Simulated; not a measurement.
# CdIn2: a trial structure relaxed, part 3 of 3

Where does CdIn2 go from the start given, AlB2 type (P6/mmm, No. 191)?

DFT r2SCAN, scalar-relativistic, plane waves, PAW.

**6. Variant: mp_grid.shift [0.5, 0.5, 0.5]**

input.yaml reads:

```yaml
crystal:
  lattice:
    - [5.3810011615, 0.0, 0.0]
    - [-2.6905005807, 4.6600837037, 0.0]
    - [0.0, 0.0, 3.0598812039]
  atoms:
    - { symbol: Cd, position: [0.0, 0.0, 0.0] }
    - { symbol: In, position: [0.3333333333, 0.6666666667, 0.5] }
    - { symbol: In, position: [0.6666666667, 0.3333333333, 0.5] }
basis:
  ecutwfc: 500
kpoints:
  mp_grid: { grid: [12, 12, 16], shift: [0.5, 0.5, 0.5] }
hamiltonian:
  xc: r2scan
scf:
  occupations: { method: gaussian, width: 0.1 }
output:
  forces: true
  eigenvalues: true
  stress: true
```

Launch:

```sh
> dft run input.yaml --threads 1 --pin off --max-ram 2560MiB --backend cpu --events-out ev --progress --plain --runs-dir out
```

Standard output, cut to the lines that bear on the results:

```text
Warning: crystal.symmetry: narrowed to the stabiliser of the k-point mesh — unitary ops 24 → 8; excluded 16 operations that carry a point of the 12×12×16 mesh (shift [0.5, 0.5, 0.5]) off the mesh (the run samples exactly the mesh kpoints.mp_grid names, as under crystal.symmetry.detect: [...]
Warning: RAYON_NUM_THREADS=1 ignored (pool sized by the plan → 1); use --threads N
[...]
Pseudopotentials: kind: paw
Pseudopotential: Cd, paw, valence charge 20, recommended cutoff 500 eV (meta_gga), Cd.paw
Pseudopotential: In, paw, valence charge 13, recommended cutoff 500 eV (meta_gga), In.paw
[...]
SCF converged after 7 iterations
Free energy (F): -19491.612341 eV
[...]
E sigma→0 (E₀):  -19491.608939 eV
Entropy (-TS):   -0.006805 eV (-2.268 meV/atom)
Fermi energy:    10.932992 eV
[...]
--- Forces (eV/Å), atoms counted from 1 ---
  atom   1  Cd     0.00000000    -0.00000000     0.00000000
  atom   2  In    -0.00145747     0.00084147     0.00000000
  atom   3  In     0.00145747    -0.00084147     0.00000000
[...]
--- Stress (GPa, compression-positive) ---
        0.213027      -0.156777       0.000000
       -0.156777       0.031996       0.000000
        0.000000       0.000000      -0.354217
  P = ⅓ Tr σ = -0.0364 GPa (-0.364 kbar)
--- Band table (eV; the first three rows and the last of 336) ---
[... band rows left out ...]
[...]
```

Run time: 97 s. Hardware: 1 thread of Arm Neoverse V1, shared host; peak memory 1 GiB.

| run | ending | energy change | pressure (GPa) | gap (eV) | force (eV/Å) | cycles | time |
| --- | --- | --- | --- | --- | --- | --- | --- |
| step 5 | converged | 0 | 0.0 | 0.00 | 0.00 | - | 3.4 min |
| variant | converged | +2.2 meV/atom | 0.0 | 0.00 | 0.00 | 7 | 97 s |

Changing the k-point mesh moves the energy by +2.2 meV/atom. Sampling errors of the energy have no fixed sign.

**7. Results**

This closing draws on all 3 parts. Changes of volume or cell count from the first structure of part 1.

Formation energies count from the elements, computed with the same settings in runs not shown here.

```
                          quantity                                                                       value
                              cell  a = 5.381 Å, b = 5.381 Å, c = 3.060 Å, α = 90.00°, β = 90.00°, γ = 120.00°
                       space group                                                            P6/mmm (No. 191)
                            volume                                                               25.58 Å³/atom
                   gap on the mesh                                                                none (metal)
formation energy from the elements                                                              +0.067 eV/atom
```

**Reading.** The space group stayed P6/mmm, and from the first guess the volume went from 22.60 to 25.58 Å³/atom. The formation energy of +0.07 eV/atom is positive, so the elements lie lower than this structure; another structure of the compound can lie lower.
